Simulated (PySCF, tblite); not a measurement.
**C₆H₁₁BBrF: geometry, infrared bands and NMR shifts**

What infrared bands and NMR shifts should C₆H₁₁BBrF (`CC[C@@H]1CB(Br)C[C@H]1F`) show?

Programs: tblite 0.8.0 and PySCF 2.14.0, with density-fitted response routines of our own. Each step states its level of theory. These are calculated values for one molecule in the gas phase, unless marked as measured. Atoms are numbered from 0 throughout.

## Step 1: Starting geometry

20 atoms, charge 0, multiplicity 1; geometry from: force field or distance geometry start.

Bonds of the start (Å): C0–C1 1.54, C1–C2 1.53, C2–C3 1.53, C3–B4 1.58, B4–Br5 2.00, B4–C6 1.59, C6–C7 1.53, C7–F8 1.39, C7–C2 1.54, C0–H9 1.10, C0–H10 1.11, C0–H11 1.11, C1–H12 1.09, C1–H13 1.12, C2–H14 1.12, C3–H15 1.13, C3–H16 1.11, C6–H17 1.10, C6–H18 1.11, C7–H19 1.12.

## Step 2: Optimising the geometry with GFN2-xTB

The job: settings as JSON, then the geometry in Å.

```
{"job": {"kind": "relax", "xc": "GFN2-xTB", "basis": "xTB"}, "charge": 0, "multiplicity": 1}
C      2.636100     0.138700     0.176900
C      1.438600    -0.690700    -0.314600
C      0.137200     0.104500    -0.302800
C     -0.338000     0.504400     1.093800
B     -1.911200     0.537600     0.991200
Br    -2.930700     2.114100     1.682700
C     -2.325800    -0.102700    -0.398300
C     -1.019000    -0.683400    -0.935500
F     -0.983300    -0.594900    -2.319700
H      3.553700    -0.461900     0.116400
H      2.742400     1.044400    -0.457700
H      2.479400     0.446300     1.236400
H      1.654900    -1.038300    -1.329600
H      1.349000    -1.596800     0.337100
H      0.269200     1.048400    -0.899400
H     -0.063700    -0.271400     1.867100
H      0.071700     1.489600     1.403300
H     -2.722900     0.678600    -1.068700
H     -3.089300    -0.896400    -0.239100
H     -0.953500    -1.759400    -0.642700
```

On the command line:

```sh
$ OMP_NUM_THREADS=1 python probes_run.py task.json out
```

One launch serves the whole session: the jobs run in the order shown.

What it wrote:

```text
step      E/eV     max force
  0    -776.42034    2.355
  1    -776.62090    1.804
  2    -776.77770    0.779
  3    -776.81196    0.541
  4    -776.83924    0.396
  5    -776.85246    0.341
  6    -776.86905    0.261
  7    -776.88022    0.300
  8    -776.89072    0.230
  9    -776.89828    0.220
 10    -776.90534    0.169
 11    -776.91273    0.218
 12    -776.92044    0.259
 13    -776.92650    0.201
 14    -776.93051    0.154
 15    -776.93382    0.147
 16    -776.93698    0.137
 17    -776.93923    0.104
 18    -776.94059    0.072
 19    -776.94166    0.082
 20    -776.94285    0.092
 21    -776.94409    0.104
 22    -776.94514    0.079
 23    -776.94594    0.070
 24    -776.94671    0.078
 25    -776.94753    0.072
 26    -776.94832    0.077
 27    -776.94902    0.059
 28    -776.94975    0.071
 29    -776.95068    0.089
 30    -776.95188    0.093
 31    -776.95328    0.092
 32    -776.95472    0.098
 33    -776.95621    0.094
 34    -776.95785    0.108
 35    -776.95965    0.107
 36    -776.96141    0.096
 37    -776.96293    0.092
 38    -776.96411    0.084
 39    -776.96501    0.074
 40    -776.96576    0.059
 41    -776.96642    0.069
 42    -776.96699    0.066
 43    -776.96752    0.056
 44    -776.96805    0.061
 45    -776.96858    0.066
 46    -776.96909    0.057
 47    -776.96957    0.044
 48    -776.96997    0.038
 49    -776.97016    0.026
 50    -776.97029    0.017
 51    -776.97035    0.016
 52    -776.97040    0.013
 53    -776.97044    0.013
 54    -776.97046    0.009
```

Step by step: (not every step is listed)

| step | energy from step 0 (eV) | largest force (eV/Å) |
| --- | --- | --- |
| 0 | 0.0000 | 2.3549 |
| 1 | -0.2006 | 1.8042 |
| 2 | -0.3574 | 0.7789 |
| 3 | -0.3916 | 0.5415 |
| 4 | -0.4189 | 0.3963 |
| 5 | -0.4321 | 0.3405 |
| 6 | -0.4487 | 0.2610 |
| 7 | -0.4599 | 0.2996 |
| 8 | -0.4704 | 0.2303 |
| 12 | -0.5001 | 0.2593 |
| 16 | -0.5166 | 0.1366 |
| 20 | -0.5225 | 0.0924 |
| 24 | -0.5264 | 0.0785 |
| 28 | -0.5294 | 0.0715 |
| 32 | -0.5344 | 0.0978 |
| 36 | -0.5411 | 0.0963 |
| 40 | -0.5454 | 0.0594 |
| 44 | -0.5477 | 0.0608 |
| 48 | -0.5496 | 0.0378 |
| 49 | -0.5498 | 0.0262 |
| 50 | -0.5499 | 0.0168 |
| 51 | -0.5500 | 0.0158 |
| 52 | -0.5501 | 0.0132 |
| 53 | -0.5501 | 0.0127 |
| 54 | -0.5501 | 0.0094 |

Distances of close pairs at the start and the end, largest changes first:

| bond | before (Å) | after (Å) | change (Å) |
| --- | --- | --- | --- |
| B4–Br5 | 2.001 | 1.864 | -0.137 |
| C3–H15 | 1.129 | 1.096 | -0.033 |
| C2–H14 | 1.124 | 1.096 | -0.029 |
| C0–H11 | 1.114 | 1.087 | -0.027 |
| C1–H13 | 1.120 | 1.093 | -0.026 |
| C0–H10 | 1.111 | 1.088 | -0.023 |
| C6–H18 | 1.113 | 1.091 | -0.021 |
| C3–H16 | 1.111 | 1.091 | -0.020 |

The end geometry stands in the next job.

## Step 3: Harmonic vibrations with GFN2-xTB

The job: settings as JSON, then the geometry in Å.

```
{"job": {"kind": "ir", "xc": "GFN2-xTB", "basis": "xTB"}, "charge": 0, "multiplicity": 1}
C      2.634422     0.129526     0.174532
C      1.441831    -0.698454    -0.288501
C      0.146065     0.109034    -0.329333
C     -0.337202     0.625471     1.040174
B     -1.905415     0.724068     0.898960
Br    -3.069790     1.542443     2.102139
C     -2.319123     0.003255    -0.440399
C     -1.033773    -0.709756    -0.880032
F     -0.957802    -0.807621    -2.254837
H      3.545949    -0.460171     0.118617
H      2.757832     1.007607    -0.455188
H      2.503867     0.457646     1.202777
H      1.636648    -1.083473    -1.291855
H      1.312995    -1.556339     0.377051
H      0.284391     0.961927    -1.002871
H     -0.079893    -0.110427     1.811197
H      0.175510     1.544971     1.327098
H     -2.565949     0.747651    -1.206473
H     -3.172714    -0.675796    -0.400718
H     -1.002998    -1.740884    -0.505374
```

What it wrote:

```text
mode    cm-1     km/mol
  1      62.0      8.17
  2      81.8      0.06
  3      94.9      2.62
  4     142.5      3.10
  5     204.8      8.60
  6     220.7      0.41
  7     273.4      0.80
  8     289.8      2.68
  9     300.6      5.45
 10     370.7      5.02
 11     465.9      2.70
 12     496.6      5.59
 13     508.1      5.08
 14     637.3      1.67
 15     737.9      3.94
 16     808.6     18.49
 17     831.1     86.25
 18     882.5      0.60
 19     961.7     18.43
 20     970.2     93.37
 21    1008.0     11.76
 22    1032.5     10.58
 23    1051.6     21.08
 24    1066.4     31.65
 25    1087.1    110.48
 26    1105.4     38.80
 27    1120.2     16.49
 28    1156.7      1.12
 29    1170.9     10.21
 30    1223.1     17.08
 31    1240.2     35.43
 32    1249.5     73.85
 33    1263.0      5.74
 34    1291.6     13.42
 35    1318.9      3.77
 36    1325.0     25.05
 37    1360.4      1.73
 38    1416.3      3.88
 39    1440.3     17.45
 40    1450.4     12.50
 41    1492.5      0.46
 42    1504.6      2.96
 43    1506.4      2.76
 44    2907.9     23.54
 45    2922.0     11.15
 46    2933.6      7.98
 47    2941.3     32.19
 48    2962.9     62.96
 49    2983.9     19.76
 50    2984.8     33.98
 51    2987.4     24.83
 52    3036.4     43.26
 53    3039.3     50.08
 54    3045.8     28.41
```

Which atoms move in the most intense modes:

| cm⁻¹ | km/mol | atoms |
| --- | --- | --- |
| 831 | 86.2 | C3 16 %, B4 15 %, C6 11 % |
| 970 | 93.4 | B4 49 % |
| 1087 | 110.5 | B4 44 %, H18 10 % |
| 1105 | 38.8 | C7 30 %, C6 14 %, H17 12 % |
| 1250 | 73.8 | H18 20 %, C6 14 %, H16 11 % |
| 2963 | 63.0 | H13 80 % |
| 3036 | 43.3 | H10 83 % |
| 3039 | 50.1 | H11 61 %, H9 29 % |

## Step 4: NMR shieldings: PBE0/pcSseg-1

Settings changed since step 3:

```diff
@@ -1,2 +1,2 @@
-{"job": {"kind": "ir", "xc": "GFN2-xTB", "basis": "xTB"}, "charge": 0, "multiplicity": 1}
+{"job": {"kind": "nmr", "xc": "PBE0", "basis": "pcSseg-1"}, "charge": 0, "multiplicity": 1}
 C      2.634422     0.129526     0.174532
```

With the program's defaults for keys left out, this is: GIAO PBE0/pcSseg-1 NMR shielding, non-relativistic, gas phase.

What it wrote:

```text
coarse grid: 76088 points
cycle   1  E = -2933.0497168621  dE = -1.363e-01  |g| = 9.076e-01  |ddm| = 4.033e+00
cycle   2  E = -2933.0271047584  dE =  2.261e-02  |g| = 8.194e-01  |ddm| = 1.068e+00
cycle   3  E = -2933.1290883947  dE = -1.020e-01  |g| = 1.846e-01  |ddm| = 6.995e-01
cycle   4  E = -2933.1341348434  dE = -5.046e-03  |g| = 4.679e-02  |ddm| = 1.391e-01
cycle   5  E = -2933.1344807158  dE = -3.459e-04  |g| = 1.091e-02  |ddm| = 4.233e-02
cycle   6  E = -2933.1345080220  dE = -2.731e-05  |g| = 2.359e-03  |ddm| = 1.312e-02
cycle   7  E = -2933.1345094241  dE = -1.402e-06  |g| = 8.813e-04  |ddm| = 3.290e-03
final grid: 162232 points
cycle   8  E = -2933.1346222038  dE =  1.278e-08  |g| = 1.119e-03  |ddm| = 3.077e-03
cycle   9  E = -2933.1346219490  dE =  2.548e-07  |g| = 1.488e-03  |ddm| = 2.520e-03
cycle  10  E = -2933.1346225281  dE = -5.790e-07  |g| = 1.174e-04  |ddm| = 1.506e-03
cycle  11  E = -2933.1346225312  dE = -3.103e-09  |g| = 1.096e-05  |ddm| = 1.051e-04
cycle  12  E = -2933.1346225312  dE = -2.001e-11  |g| = 6.736e-06  |ddm| = 1.581e-05
converged SCF energy = -2933.1346225312

GIAO shielding tensors (ppm)
atom      isotropic    diamagn.    paramagn.     s11        s22        s33       span
  0 C      171.621     246.128     -74.507    159.939    168.079    186.843     26.904
  1 C      154.077     246.671     -92.594    138.420    154.142    169.671     31.251
  2 C      134.250     251.447    -117.196    113.110    130.584    159.056     45.946
  3 C      149.893     253.741    -103.848    128.760    151.803    169.115     40.354
  4 B       11.744     189.048    -177.304    -47.770    -11.761     94.763    142.532
  5 Br    2167.120    3123.109    -955.989   1513.848   2182.184   2805.328   1291.480
  6 C      142.846     255.647    -112.802    122.343    143.662    162.532     40.189
  7 C       82.656     244.527    -161.871     41.861     76.967    129.139     87.278
  8 F      374.963     473.737     -98.774    351.861    371.824    401.205     49.345
  9 H       30.419      27.569       2.850     25.559     27.430     38.268     12.709
 10 H       30.890      29.727       1.163     26.734     28.862     37.072     10.338
 11 H       30.625      30.144       0.480     25.534     30.661     35.678     10.144
 12 H       29.520      31.320      -1.800     23.891     29.850     34.818     10.928
 13 H       30.739      32.178      -1.439     26.497     30.421     35.297      8.800
 14 H       29.796      34.541      -4.745     27.918     29.116     32.353      4.435
 15 H       30.983      31.895      -0.912     26.050     31.733     35.165      9.115
 16 H       29.646      31.648      -2.002     24.401     31.010     33.528      9.127
 17 H       29.810      29.789       0.021     25.527     29.867     34.037      8.511
 18 H       29.262      28.850       0.412     24.822     29.417     33.546      8.723
 19 H       26.888      32.021      -5.133     26.262     26.844     27.558      1.296
```

It took 96 s on 1 thread of Arm Neoverse N1, shared host; peak memory 0.98 GiB.

Shifts follow as δ = σ(reference) − σ, with reference shieldings (ppm) from runs at the same level and on the same kind of geometry: 1H TMS 31.72, 13C TMS 186.9, 19F CFCl3 170.9, 11B BF3·OEt2 100.1, 79Br HBr 2622. The references are single molecules in the gas phase, so shifts against H2O, NH3, PH3, H3PO4 or CFCl3 are not on the usual liquid scales and can be off by tens of ppm. Atoms listed in one row are averaged.

| atoms | environment | σ (ppm) | δ (ppm) | δ scaled to CDCl3 |
| --- | --- | --- | --- | --- |
| C7 | sp3 CH bonded to F | 82.7 | 104.3 | 99.9 |
| C2 | sp3 CH in a ring | 134.3 | 52.7 | 49.5 |
| C6 | sp3 CH2 bonded to B | 142.8 | 44.1 | 41.1 |
| C3 | sp3 CH2 bonded to B | 149.9 | 37.0 | 34.2 |
| C1 | sp3 CH2 | 154.1 | 32.8 | 30.1 |
| C0 | methyl carbon | 171.6 | 15.3 | 13.0 |
| H19 | hydrogen on an sp3 CH bonded to F | 26.89 | 4.83 | 4.66 |
| H18 | hydrogen on an sp3 CH2 bonded to B | 29.26 | 2.46 | 2.42 |
| H12 | hydrogen on an sp3 CH2 | 29.52 | 2.20 | 2.18 |
| H16 | hydrogen on an sp3 CH2 bonded to B | 29.65 | 2.07 | 2.06 |
| H14 | hydrogen on an sp3 CH in a ring | 29.80 | 1.92 | 1.92 |
| H17 | hydrogen on an sp3 CH2 bonded to B | 29.81 | 1.91 | 1.90 |
| H9, H10, H11 | hydrogen on a methyl carbon | 30.64 | 1.07 | 1.12 |
| H13 | hydrogen on an sp3 CH2 | 30.74 | 0.98 | 1.03 |
| H15 | hydrogen on an sp3 CH2 bonded to B | 30.98 | 0.73 | 0.80 |
| B4 | boron bonded to 2 C, Br, in a 5-membered ring | 11.7 | 88.3 | – |
| Br5 | bromine bonded to B | 2167 | 455 | – |
| F8 | fluorine on an sp3 carbon | 375.0 | -204.0 | – |

The scaled column applies a straight-line fit of computed shieldings to shifts measured in CDCl3, with any fitted terms for Cl, Br or S neighbours, and one for carbons that bear F (root-mean-square error 0.16 ppm for H, 1.9 ppm for C).

Charges from the same density, by scheme (e):

| atoms | Mulliken | IAO | Hirshfeld | ESP fit |
| --- | --- | --- | --- | --- |
| C0 | -0.25 | -0.42 | -0.12 | -0.18 |
| C1 | -0.21 | -0.25 | -0.07 | -0.07 |
| C2 | -0.35 | -0.11 | -0.03 | 0.30 |
| C3 | -0.39 | -0.42 | -0.15 | -0.27 |
| B4 | 0.54 | 0.17 | 0.17 | 0.11 |
| Br5 | -0.23 | 0.01 | -0.04 | -0.09 |
| C6 | -0.43 | -0.44 | -0.16 | -0.29 |
| C7 | 0.26 | 0.19 | 0.07 | 0.37 |
| F8 | -0.34 | -0.33 | -0.12 | -0.34 |

Mayer bond orders: C0–C1 1.06, C1–C2 1.02, C2–C3 0.99, C3–B4 1.00, B4–Br5 1.15, B4–C6 1.00, C6–C7 1.03, C7–F8 0.87, C7–C2 0.97.

Ring of atoms C2, C3, B4, C6, C7: NICS(0) 0.5, NICS(1) -2.8, NICS(1)zz 0.4 ppm (means of both faces).

## Step 5: What came out

```
                                                              quantity                                                     value
                             strongest single infrared mode (GFN2-xTB)                                     1087 cm⁻¹, 110 km/mol
                                          zero-point energy (GFN2-xTB)                                            101.5 kcal/mol
                                13C shifts against TMS (PBE0/pcSseg-1)                   104.3, 52.7, 44.1, 37.0, 32.8, 15.3 ppm
1H shifts against TMS (PBE0/pcSseg-1, means over atoms taken as alike)  4.83, 2.46, 2.20, 2.07, 1.92, 1.91, 1.07, 0.98, 0.73 ppm
                           11B shifts against BF3·OEt2 (PBE0/pcSseg-1)                                                  88.3 ppm
                               79Br shifts against HBr (PBE0/pcSseg-1)                                                   455 ppm
                              19F shifts against CFCl3 (PBE0/pcSseg-1)                                                -204.0 ppm
```

In words: Relaxing lowered the energy by 0.550 eV in 54 steps; the close pair that moved most is B4–Br5, from 2.001 to 1.864 Å. No mode is imaginary among the 54: a minimum at this level. The strongest single mode, at 1087 cm⁻¹, is spread over many atoms; the largest shares are those of B4, H18. GFN2-xTB is a fitted tight-binding method: band positions and strengths are rough. Its intensities can rank the bands wrongly. C7 (sp3 CH bonded to F) lies farthest downfield among carbon, at 104.3 ppm; deshielded by the electronegative neighbour. The most deshielded hydrogen is H19 (hydrogen on an sp3 CH bonded to F), at 4.83 ppm: its carbon carries F, hence the downfield position. At PBE0/pcSseg-1: The widest tensor belongs to Br5: span 1291 ppm, with a paramagnetic part of -956 ppm. Spin-orbit coupling is left out, which matters for shieldings and couplings at and beside the heavy atoms.
